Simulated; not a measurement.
# Yb2Zr: one candidate of a structure search, part 3 of 3

The task: take a trial cell of Yb2Zr to zero force and stress.

DFT PBE, scalar-relativistic, plane waves, PAW. Earlier steps stand in the parts before.

## 4. Spin check on a coarse mesh

input.yaml

```yaml
crystal:
  lattice:
    - [0.0, 4.3901446667, 4.3901446667]
    - [4.3901446667, 0.0, 4.3901446667]
    - [4.3901446667, 4.3901446667, 0.0]
  atoms:
    - { symbol: Yb, position: [0.125, 0.125, 0.125], spin: 1.0 }
    - { symbol: Yb, position: [0.625, 0.125, 0.125], spin: 1.0 }
    - { symbol: Yb, position: [0.125, 0.125, 0.625], spin: 1.0 }
    - { symbol: Yb, position: [0.125, 0.625, 0.125], spin: 1.0 }
    - { symbol: Zr, position: [0.5, 0.5, 0.5], spin: 1.0 }
    - { symbol: Zr, position: [0.75, 0.75, 0.75], spin: 1.0 }
basis:
  ecutwfc: 420
kpoints:
  mp_grid: { grid: [4, 4, 4] }
hamiltonian:
  xc: pbe
scf:
  occupations: { method: gaussian, width: 0.1 }
  lower_state_search: "off"
output:
  forces: true
  stress: true
  eigenvalues: true
  populations: true
magnetization:
  spin_polarized: true
```

On the command line:

```
dft run input.yaml --threads 1 --pin off --max-ram 2560MiB --backend cpu --events-out ev --progress --plain --runs-dir out
```

Log, cut to the lines that bear on the results:

```text
[...]
SCF converged after 25 iterations
Magnetization: 3.7525 μB (61.8762 up, 58.1238 down)
Absolute magnetization: 3.7569 μB (∫|ρ↑−ρ↓|, with the PAW one-centre terms)
Spin contamination: 0.0645 ħ² per cell (⟨S²⟩ above its minimum at these occupations)
[...]
       -0.000000       0.000000       0.811881
  P = ⅓ Tr σ = 0.8119 GPa (8.119 kbar)
--- Band table (eV; the first three rows and the last of 16) ---
[...]
--- Löwdin populations: 6 sites ---
  site symbol       q [e]    m [muB]
     0     Yb     24.3649     0.3204
     1     Yb     24.3649     0.3204
     2     Yb     24.3649     0.3204
     3     Yb     24.3649     0.3204
     4     Zr     11.1692     1.1899
     5     Zr     11.1692     1.1899
  spilling = 0.001684 (of n_electrons = 120.000000)
```

Wall time 37 s (1 thread of Intel Xeon, shared host); peak memory 0.61 GiB.

Site by site:

```
atom  moment in the atom's sphere (μB)  Löwdin electrons
 Yb1                              0.16             24.36
 Yb2                              0.16             24.36
 Yb3                              0.16             24.36
 Yb4                              0.16             24.36
 Zr5                              0.94             11.17
 Zr6                              0.94             11.17
```

The Löwdin counts miss 0.20 of the 120 electrons, which the atomic orbitals do not span, so they are no charges.

The same cell is solved with trial moments on Yb and Zr. The largest site moment that stays is 0.94 μB and the cell's total 3.75 μB. The workflow keeps spin only above 0.25 μB on a site, so spin is kept from here on.

## 5. Full relaxation

The end of the coarse run is made exact in the group found at a tolerance of 0.06 Å and reduced to its primitive cell.

input.yaml

```yaml
crystal:
  lattice:
    - [0.0, 4.3901446667, 4.3901446667]
    - [4.3901446667, 0.0, 4.3901446667]
    - [4.3901446667, 4.3901446667, 0.0]
  atoms:
    - { symbol: Yb, position: [0.125, 0.125, 0.125], spin: 0.18 }
    - { symbol: Yb, position: [0.625, 0.125, 0.125], spin: 0.18 }
    - { symbol: Yb, position: [0.125, 0.125, 0.625], spin: 0.18 }
    - { symbol: Yb, position: [0.125, 0.625, 0.125], spin: 0.18 }
    - { symbol: Zr, position: [0.5, 0.5, 0.5], spin: 1.03 }
    - { symbol: Zr, position: [0.75, 0.75, 0.75], spin: 1.03 }
basis:
  ecutwfc: 420
kpoints:
  mp_grid: { grid: [8, 8, 8] }
hamiltonian:
  xc: pbe
scf:
  occupations: { method: gaussian, width: 0.1 }
output:
  forces: true
  stress: true
  eigenvalues: true
  populations: true
magnetization:
  spin_polarized: true
relax:
  adjacent_minimum: "off"
  f_tol: 0.01
  max_steps: 80
  cell: { stress_tol: 0.05 }
```

On the command line:

```
dft run input.yaml --threads 1 --pin off --max-ram 2560MiB --backend cpu --events-out ev --progress --plain --runs-dir out
```

Log:

```text
Warning: where an SCF of this run starts from atoms to list the orders of its open shells, Yb (sites 0, 1, 2, 3, from 0) starts with 0.44 μB on its 4f shell, in the place of the 0.18 μB that the deck gives it: an open f shell starts with all that it can hold by Hund's first rule. To start from spheres of the given moment, type scf.initial_density.shell_occupations: []
Warning: RAYON_NUM_THREADS=1 ignored (pool sized by the plan → 1); use --threads N
Yb: projections on atomic orbitals take those of the free atom [Kr 4d10] 4f14 5s2 5p6 5d0 6s2, of charge +0.00 (hamiltonian.pseudopotentials.projection_atoms); the dataset's partial waves leave at most 1.5e-4 of an orbital's norm unspanned inside its sphere
[... 9 set-up lines as earlier in the session ...]
Crystal: 6 atoms, lattice volume = 169.226 Å³
Basis set: ecut = 420 eV, 3287 PW (Γ), exchange–correlation on 90×90×90 points (8 copies of the dense FFT grid, shifted against one another)
Bands: 74, of which v1, the nominal top of the filled ones, is band 60 counted from 1 (59 counted from 0)
[... 1 set-up line as earlier in the session ...]
Space group: Fd-3m (ITA 227), of the structure as read, at distance tolerance 5.5e-5 Å
Magnetic group: BNS 227.128 (UNI 1630), of the structure as read, at distance tolerance 5.5e-5 Å
k-points: 29 of 512
[... 5 set-up lines as earlier in the session ...]
Initial density: superposition of atomic densities (chi_scale 0.1, normalization cell)
Starting moments: Σ|m| = 2.78 μB on 6 of 6 sites
[... 2 set-up lines as earlier in the session ...]
iter 1 solved again at ethr=2.54e-3 eV; its pass at ethr=3.10e-3 eV (dr2=3.05e0 eV) is discarded
SCF iter   1: F=—  HF=-63544.951286 eV  |F-HF|=—  |Δ(HF+E_count)|=         —  Δρ=4.03e-2 (↑4.03e-2 ↓1.59e-2)  dr2=3.07e0  dr2_m=9.84e-1  M=2.831 μB ∫|m|=2.835 μB  β_m=0.30  ethr=2.54e-3  ⟨swp⟩=1.0  Hψ=20503  notcnv=0
Mixer restart at iter 1: flushing history
preconditioner: auto → Kerker (q_TF=auto, 2.576 Å⁻¹)  [metal: Δε(μ)=0.011 eV  Ē_g=10.344 eV  σ=0.100 eV  W_gap=0.06  n_scr=58 (ndim 8)  ℏωp=29.7 eV  f_vac=0.000  D(μ)=15.32/eV (n_scr^D=168)]
spin=Collinear: Kerker preconditioning applied to the charge; magnetization (m = ρ↑ − ρ↓) channel mixes plain (no charge-response kernel on spin).
SCF iter   2: F=—  HF=-63544.565040 eV  |F-HF|=—  |Δ(HF+E_count)|=   3.86e-1  Δρ=2.39e-2 (↑2.39e-2 ↓1.65e-2)  dr2=1.47e0  dr2_m=5.10e-1  M=2.890 μB ∫|m|=2.892 μB  β_m=0.51  ethr=2.54e-3  ⟨swp⟩=3.0  Hψ=8279  notcnv=0
SCF iter   3: F=—  HF=-63544.607980 eV  |F-HF|=—  |Δ(HF+E_count)|=   4.29e-2  Δρ=1.60e-2 (↑1.60e-2 ↓6.03e-3)  dr2=6.65e-1  dr2_m=4.27e-2  M=3.037 μB ∫|m|=3.039 μB  β_m=0.42  ethr=1.22e-3  ⟨swp⟩=4.3  Hψ=9907  notcnv=0  defer=201
SCF iter   4: F=—  HF=-63544.222271 eV  |F-HF|=—  |Δ(HF+E_count)|=   3.86e-1  Δρ=2.57e-3 (↑2.57e-3 ↓1.94e-3)  dr2=3.71e-2  dr2_m=1.01e-3  M=3.118 μB ∫|m|=3.119 μB  β_m=0.71  ethr=5.54e-4  ⟨swp⟩=3.1  Hψ=9492  notcnv=0  defer=185
SCF iter   5: F=—  HF=-63544.296967 eV  |F-HF|=—  |Δ(HF+E_count)|=         —  Δρ=1.60e-3 (↑1.48e-3 ↓1.60e-3)  dr2=6.29e-3  dr2_m=2.45e-3  M=3.361 μB ∫|m|=3.362 μB  β_m=0.71  ethr=3.09e-5  ⟨swp⟩=2.1  Hψ=8421  notcnv=0  defer=180
Mixer restart at iter 5: flushing history
SCF iter   6: F=—  HF=-63544.303206 eV  |F-HF|=—  |Δ(HF+E_count)|=   6.24e-3  Δρ=1.35e-3 (↑8.77e-4 ↓1.35e-3)  dr2=2.18e-3  dr2_m=1.30e-3  M=3.459 μB ∫|m|=3.460 μB  β_m=0.76  ethr=5.24e-6  ⟨swp⟩=2.1  Hψ=7373  notcnv=0  defer=180
SCF iter   7: F=—  HF=-63544.311610 eV  |F-HF|=—  |Δ(HF+E_count)|=   8.40e-3  Δρ=6.15e-4 (↑4.41e-4 ↓6.15e-4)  dr2=3.72e-4  dr2_m=4.00e-4  M=3.579 μB ∫|m|=3.581 μB  β_m=0.93  ethr=1.81e-6  ⟨swp⟩=2.8  Hψ=8919  notcnv=0  defer=180
SCF iter   8: F=—  HF=-63544.313108 eV  |F-HF|=—  |Δ(HF+E_count)|=   1.50e-3  Δρ=1.10e-3 (↑5.60e-4 ↓1.10e-3)  dr2=4.07e-3  dr2_m=1.80e-4  M=3.628 μB ∫|m|=3.630 μB  β_m=0.35  ethr=3.10e-7  ⟨swp⟩=3.0  Hψ=9693  notcnv=0  defer=180  recentre
SCF iter   9: F=—  HF=-63544.312730 eV  |F-HF|=—  |Δ(HF+E_count)|=   3.78e-4  Δρ=3.83e-4 (↑3.63e-4 ↓3.83e-4)  dr2=1.42e-4  dr2_m=1.84e-4  M=3.625 μB ∫|m|=3.627 μB  β_m=0.85  ethr=3.10e-7  ⟨swp⟩=3.0  Hψ=9792  notcnv=0  defer=180
SCF iter  10: F=—  HF=-63544.313763 eV  |F-HF|=—  |Δ(HF+E_count)|=   1.03e-3  Δρ=7.29e-5 (↑7.07e-5 ↓7.29e-5)  dr2=2.50e-5  dr2_m=3.04e-6  M=3.705 μB ∫|m|=3.707 μB  β_m=0.93  ethr=1.18e-7  ⟨swp⟩=2.8  Hψ=9763  notcnv=0  defer=180
SCF iter  11: F=—  HF=-63544.313767 eV  |F-HF|=—  |Δ(HF+E_count)|=   4.00e-6  Δρ=3.69e-5 (↑3.69e-5 ↓2.99e-5)  dr2=9.99e-6  dr2_m=9.74e-7  M=3.712 μB ∫|m|=3.714 μB  β_m=0.96  ethr=2.09e-8  ⟨swp⟩=2.0  Hψ=7685  notcnv=0  defer=180
SCF iter  12: F=—  HF=-63544.313773 eV  |F-HF|=—  |Δ(HF+E_count)|=   5.69e-6  Δρ=1.35e-5 (↑1.35e-5 ↓8.36e-6)  dr2=6.74e-7  dr2_m=5.06e-8  M=3.715 μB ∫|m|=3.717 μB  β_m=0.98  ethr=8.33e-9  ⟨swp⟩=2.0  Hψ=6514  notcnv=0  defer=180
SCF iter  13: F=—  HF=-63544.313773 eV  |F-HF|=—  |Δ(HF+E_count)|=   4.93e-7  Δρ=4.98e-6 (↑4.84e-6 ↓4.98e-6)  dr2=2.13e-7  dr2_m=4.40e-9  M=3.717 μB ∫|m|=3.719 μB  β_m=0.99  ethr=5.62e-10  ⟨swp⟩=2.0  Hψ=7810  notcnv=0  defer=180
SCF iter  14: F=—  HF=-63544.313773 eV  |F-HF|=—  |Δ(HF+E_count)|=   1.43e-7  Δρ=1.19e-6 (↑1.19e-6 ↓6.32e-7)  dr2=9.98e-9  dr2_m=3.84e-10  M=3.718 μB ∫|m|=3.720 μB  β_m=1.00  ethr=1.77e-10  ⟨swp⟩=2.2  Hψ=7905  notcnv=0  defer=180
SCF iter  15: F=-63544.313773 eV  HF=-63544.313773 eV  |F-HF|=1.08e-8  |Δ(HF+E_count)|=   5.30e-9  Δρ=1.65e-6 (↑1.18e-6 ↓1.65e-6)  dr2=1.42e-8  dr2_m=1.04e-10  M=3.718 μB ∫|m|=3.720 μB  ethr=8.31e-12  ⟨swp⟩=10.8  Hψ=19812  notcnv=0
SCF 1 converged in 15 iterations: F = -63544.313773 eV  dr2 = 1.42e-8
relax step   1: F+E_penalty+E_count = -63544.31377334 eV  Δ(F+E_penalty+E_count) = +0.000e0 eV  max|allowed force component| = 1.542e-18 eV/Å  Δτ_max = 0.0000 Å  P = +0.824 GPa  Ω = 169.226 Å³  (15 SCF iters, dr2 threshold 1.00e-7 eV, accepted)
[... 19 lines left out ...]
relax step   2: F+E_penalty+E_count = -63544.32339730 eV  Δ(F+E_penalty+E_count) = -9.624e-3 eV  max|allowed force component| = 8.384e-18 eV/Å  Δτ_max = 0.0000 Å  P = +0.110 GPa  Ω = 172.772 Å³  energy of the carried Pulay correction = -5.695e-4 eV  (10 SCF iters, dr2 threshold 6.00e-7 eV, accepted)
[... 15 lines left out ...]
relax step   3: F+E_penalty+E_count = -63544.32350487 eV  Δ(F+E_penalty+E_count) = -1.076e-4 eV  max|allowed force component| = 9.348e-18 eV/Å  Δτ_max = 0.0000 Å  P = +0.003 GPa  Ω = 173.331 Å³  energy of the carried Pulay correction = -6.582e-4 eV  (10 SCF iters, dr2 threshold 3.02e-8 eV, accepted)
[... 16 lines left out ...]
relax step   4: F+E_penalty+E_count = -63544.32420334 eV  Δ(F+E_penalty+E_count) = -6.985e-4 eV  max|allowed force component| = 1.012e-17 eV/Å  Δτ_max = 0.0000 Å  P = +0.006 GPa  Ω = 173.331 Å³  stress off target by 5.63e-3 GPa  SCF on the basis re-selected at this cell (its energy is not comparable with the rows above)  (11 SCF iters)
basis re-selected at this cell: Δ(F+E_penalty+E_count) = -6.985e-4 eV, ΔP = +0.002 GPa vs the last step (what re-selecting the basis moved, of the pressure what is left beyond the Pulay correction that the steps carried, after the strain that the cell walked since its last selection, with what the two solves' SCF thresholds leave and, on support functions, any second-order correction that the steps lacked; it is no measure of the basis error at this ecutwfc). This SCF's stress stands 5.63e-3 GPa from its target on what of the cell is left free (relax.cell.stress_tol is 5.00e-2 GPa) and its largest allowed force component is 1.01e-17 eV/Å (relax.f_tol is 1.00e-2 eV/Å): within both
an SCF from ferrimagnetic starting moments (0.18, 0.18, 0.18, 0.18, -1.03, 1.03 Bohr magnetons, atom by atom) was not made, so that it is not known whether that order lies lower: the deck asks for what bars it, or types moments that do (magnetization.spin_polarized, in the input reference, names some of the keys), or the run goes by scf.lower_state_search: light, the default, which as a rule tries one only behind a close that has lost an order of both signs, or on which an open d or half-filled 4f shell of a PAW file has lost a moment that was set nearer to Hund's than to what is left; or, under a Hubbard U, one that names an f shell that the input leaves bare beside given moments, or a larger moment for a shell of low spin that is given one. standard, with a start from the atoms, tries one behind each close (in a relaxation, ahead of its steps or at their end). To set out from that order, type those moments (crystal.atoms[].spin; where shells were raised to Hund's moment, beside crystal.symmetry.detect: false) under scf.lower_state_search: light. The bands of the close that named these starting moments, or of the one ahead of a search that led to it (under cold or Methfessel-Paxton smearing those of the Gaussian ahead of it) read a cost of +13.06 meV for the turn to them, carried on from a small turn (+13.06 by the pairs of d shells alone)
SCF converged after 11 iterations
Magnetization: 3.8983 μB (61.9491 up, 58.0509 down)
Absolute magnetization: 3.9052 μB (∫|ρ↑−ρ↓|, with the PAW one-centre terms)
Spin contamination: 0.0735 ħ² per cell (⟨S²⟩ above its minimum at these occupations)
Per-site moments (μB) at R_I (Å): [(0.1437408709570162, 1.2907965223768492), (0.14374087095701654, 1.2907965223768492), (0.1437408709570167, 1.2907965223768492), (0.1437408709570167, 1.2907965223768492), (1.0203705566512702, 1.5135930878204125), (1.0203705566512697, 1.5135930878204127)]
Free energy (F): -63544.324203 eV
Harris-Foulkes:  -63544.324203 eV  (|F-HF|=0.00e0)
Internal energy: -63544.263414 eV  (E = F + TS)
E sigma→0 (E₀):  -63544.293808 eV
Entropy (-TS):   -0.060790 eV (-10.132 meV/atom)
Fermi energy:    12.553349 eV
--- Per-component energies (eV) ---
  E_band       = -64.075373
  E_kinetic    = 2103.163565
  E_local      = -27227.985712  (includes V_loc(G=0)·N_el)
  E_nonlocal   = 2318.510182
  E_hartree    = 11802.624057
  E_xc         = -983.620165
  E_vxc        = -1204.566817  (∫ρ·V_xc dr)
  E_paw        = -35300.682115  (= ΣΔE_a)
  E_vpaw       = 341.555289  (= ΣTr[D̂ρ^β])
  E_aug_tail   = 0.000063  (compensation charges beyond the density's cutoff)
  E_ewald      = -16256.273288
  E_smearing   = -0.060790  (= −TS)
  E_closure    = 0.000000  (closes the sum)
  Σ components = -63544.324203   (vs F -63544.324203, Δ=0.00e0)
--- Forces (eV/Å), atoms counted from 1 ---
  atom   1  Yb     0.00000000    -0.00000000    -0.00000000
  atom   2  Yb     0.00000000     0.00000000    -0.00000000
  atom   3  Yb     0.00000000    -0.00000000     0.00000000
  atom   4  Yb     0.00000000    -0.00000000     0.00000000
  atom   5  Zr     0.00000000    -0.00000000    -0.00000000
  atom   6  Zr    -0.00000000     0.00000000     0.00000000
  max |Σ_I F_I| component: 5.78e-19 eV/Å
--- Stress (GPa, compression-positive) ---
        0.005634       0.000000       0.000000
        0.000000       0.005634      -0.000000
        0.000000      -0.000000       0.005634
  P = ⅓ Tr σ = 0.0056 GPa (0.056 kbar)
--- Band table (eV; the first three rows and the last of 58) ---
  k-point 0 ↑: bands = ["-39.0379", "-38.9373", "-38.9373", "-38.9373", "-37.1241", "-37.1157", "-15.1439", "-15.1439", "-15.1439", "-15.1031", "-15.1031", "-15.1031", "-12.3349", "-11.6359", "-11.6359", "-11.6359", "-11.4102", "-11.4102", "-10.9507", "-10.9507", "-10.9507", "-10.9112", "-10.9112", "-10.9112", "7.0067", "10.3080", "10.9351", "10.9351", "10.9351", "11.6447", "11.6834", "11.6834", "11.7451", "11.7451", "11.7451", "11.7849", "11.7849", "11.7849", "11.8381", "11.8381", "11.8826", "11.8826", "11.8826", "11.9153", "11.9335", "11.9335", "11.9335", "11.9696", "11.9696", "11.9696", "11.9852", "11.9852", "11.9852", "12.0386", "12.0386", "12.0386", "12.0416", "12.0585", "12.0585", "12.0585", "12.2655", "12.2655", "12.5619", "12.5619", "12.5619", "13.3414", "13.3414", "14.3828", "14.3828", "14.3828", "14.7542", "14.8863", "14.8863", "16.9461"]
[... 3 lines left out ...]
--- Relaxed structure (3 steps of the walk, 3 accepted, 1 SCFs on fresh bases) ---
  F+E_penalty+E_count = -63544.32420334 eV   max|allowed force component| = 1.012e-17 eV/Å   (the final SCF, on the basis selected at the relaxed cell)
  cell:  # Å, volume = 173.3311 Å³
    - [4.139989776727666e-35, 4.4253622986893735, 4.4253622986893735]
    - [4.4253622986893735, -2.547686016447795e-35, 4.4253622986893735]
    - [4.4253622986893735, 4.4253622986893735, -6.687675793175462e-35]
  atoms:
    - { symbol: Yb, position: [0.125, 0.125, 0.125] }
    - { symbol: Yb, position: [0.6249999999999999, 0.125, 0.125] }
    - { symbol: Yb, position: [0.125, 0.125, 0.6249999999999999] }
    - { symbol: Yb, position: [0.125, 0.6249999999999999, 0.125] }
    - { symbol: Zr, position: [0.5, 0.5, 0.5] }
    - { symbol: Zr, position: [0.75, 0.75, 0.75] }
--- Löwdin populations: 6 sites ---
  site symbol       q [e]    m [muB]
     0     Yb     24.3525     0.3029
     1     Yb     24.3525     0.3029
     2     Yb     24.3525     0.3029
     3     Yb     24.3525     0.3029
     4     Zr     11.1837     1.2878
     5     Zr     11.1837     1.2878
  spilling = 0.001856 (of n_electrons = 120.000000)
```

Wall time 4.9 min (1 thread of Intel Xeon, shared host); peak memory 0.92 GiB.

Relaxation path:

| step | energy from step 1 (eV/cell) | largest force component (eV/Å) | pressure (GPa) | volume (Å³) |
| --- | --- | --- | --- | --- |
| 1 | 0.0000 | 0.0000 | 0.82 | 169.23 |
| 2 | -0.0096 | 0.0000 | 0.11 | 172.77 |
| 3 | -0.0097 | 0.0000 | 0.00 | 173.33 |
| 4 | -0.0104 | 0.0000 | 0.01 | 173.33 |

Step 1 is the start. Step 4 repeats the geometry before it on a plane-wave basis chosen anew for that cell, so its energy need not be comparable with the rows above.

Lengths and angles in the start's conventional setting:

|  | before | after | change |
| --- | --- | --- | --- |
| a (Å) | 8.780 | 8.851 | +0.8 % |
| b (Å) | 8.780 | 8.851 | +0.8 % |
| c (Å) | 8.780 | 8.851 | +0.8 % |
| volume (Å³/atom) | 28.20 | 28.89 | +2.4 % |
| shortest distance (Å) | 3.104 | 3.129 | +0.8 % |
| space group (0.01 Å) | Fd-3m | Fd-3m | same |

Forces and stress were held to the start's 48 operations: a distortion of lower symmetry was not tested.

By site:

```
atom  moment in the atom's sphere (μB)  Löwdin electrons
 Yb1                              0.14             24.35
 Yb2                              0.14             24.35
 Yb3                              0.14             24.35
 Yb4                              0.14             24.35
 Zr5                              1.02             11.18
 Zr6                              1.02             11.18
```

The Löwdin counts miss 0.22 of the 120 electrons, which the atomic orbitals do not span, so they are no charges.

## 6. A further run, with the input changed

input.yaml

```yaml
crystal:
  lattice:
    - [0.0, 4.4253622987, 4.4253622987]
    - [4.4253622987, 0.0, 4.4253622987]
    - [4.4253622987, 4.4253622987, 0.0]
  atoms:
    - { symbol: Yb, position: [0.125, 0.125, 0.125], spin: 0.18 }
    - { symbol: Yb, position: [0.625, 0.125, 0.125], spin: 0.18 }
    - { symbol: Yb, position: [0.125, 0.125, 0.625], spin: 0.18 }
    - { symbol: Yb, position: [0.125, 0.625, 0.125], spin: 0.18 }
    - { symbol: Zr, position: [0.5, 0.5, 0.5], spin: 1.03 }
    - { symbol: Zr, position: [0.75, 0.75, 0.75], spin: 1.03 }
basis:
  ecutwfc: 420
kpoints:
  mp_grid: { grid: [8, 8, 8] }
hamiltonian:
  xc: pbe
scf:
  max_iter: 80
output:
  forces: true
  eigenvalues: true
  stress: true
magnetization:
  spin_polarized: true
```

On the command line:

```
dft run input.yaml --threads 1 --pin off --max-ram 2560MiB --backend cpu --events-out ev --progress --plain --runs-dir out
```

Log:

```text
Error: YAML parse error: `scf.occupations.method` is required: fixed only where the cell keeps a band gap throughout the run, explicit beside scf.occupations.values (under evaluate: without them), else a smearing such as fermi_dirac (scf.occupations.width is optional; its entry in the input reference gives the default)
```

Wall time 0.03 s (1 thread of Intel Xeon, shared host); peak memory 0.028 GiB.

## 7. What went wrong

Nothing was computed: the input was turned down at the start. Its message: «`scf.occupations.method` is required: fixed only where the cell keeps a band gap throughout the run, explicit beside scf.occupations.values (under evaluate: without them) ...»

The suspect setting: scf.occupations.method is missing; scf.occupations.width is missing. A block that this kind of run needs isn't there.

What to do: set scf.occupations.method to gaussian and scf.occupations.width to 0.1.

## 8. Summary of results

The summary covers parts 1 to 3. Changes of volume or cell count from the first structure of part 1.

| quantity | value |
| --- | --- |
| symmetry at the end (tolerance 0.05 Å) | space group Fd-3m (No. 227) |
| conventional cell | a = 8.851 Å, b = 8.851 Å, c = 8.851 Å, α = 90.00°, β = 90.00°, γ = 90.00° |
| volume | 28.89 Å³/atom |
| energy over the elements | +0.58 eV/atom |
| gap on the mesh | none (metal) |
| total moment | 3.90 μB/cell |

In words: The space group Fd-3m (No. 227) is kept, and the volume per atom grows by 33.0 % from the first guess. With a positive formation energy it can't be a ground state. No finished test with a distortion of lower symmetry is shown, so the end may be a saddle point. Spin-orbit coupling is left out for Yb. Where the f shell of Ce or Yb is open, it has no Hubbard U here, which places its levels poorly. Other magnetic orders were not searched.
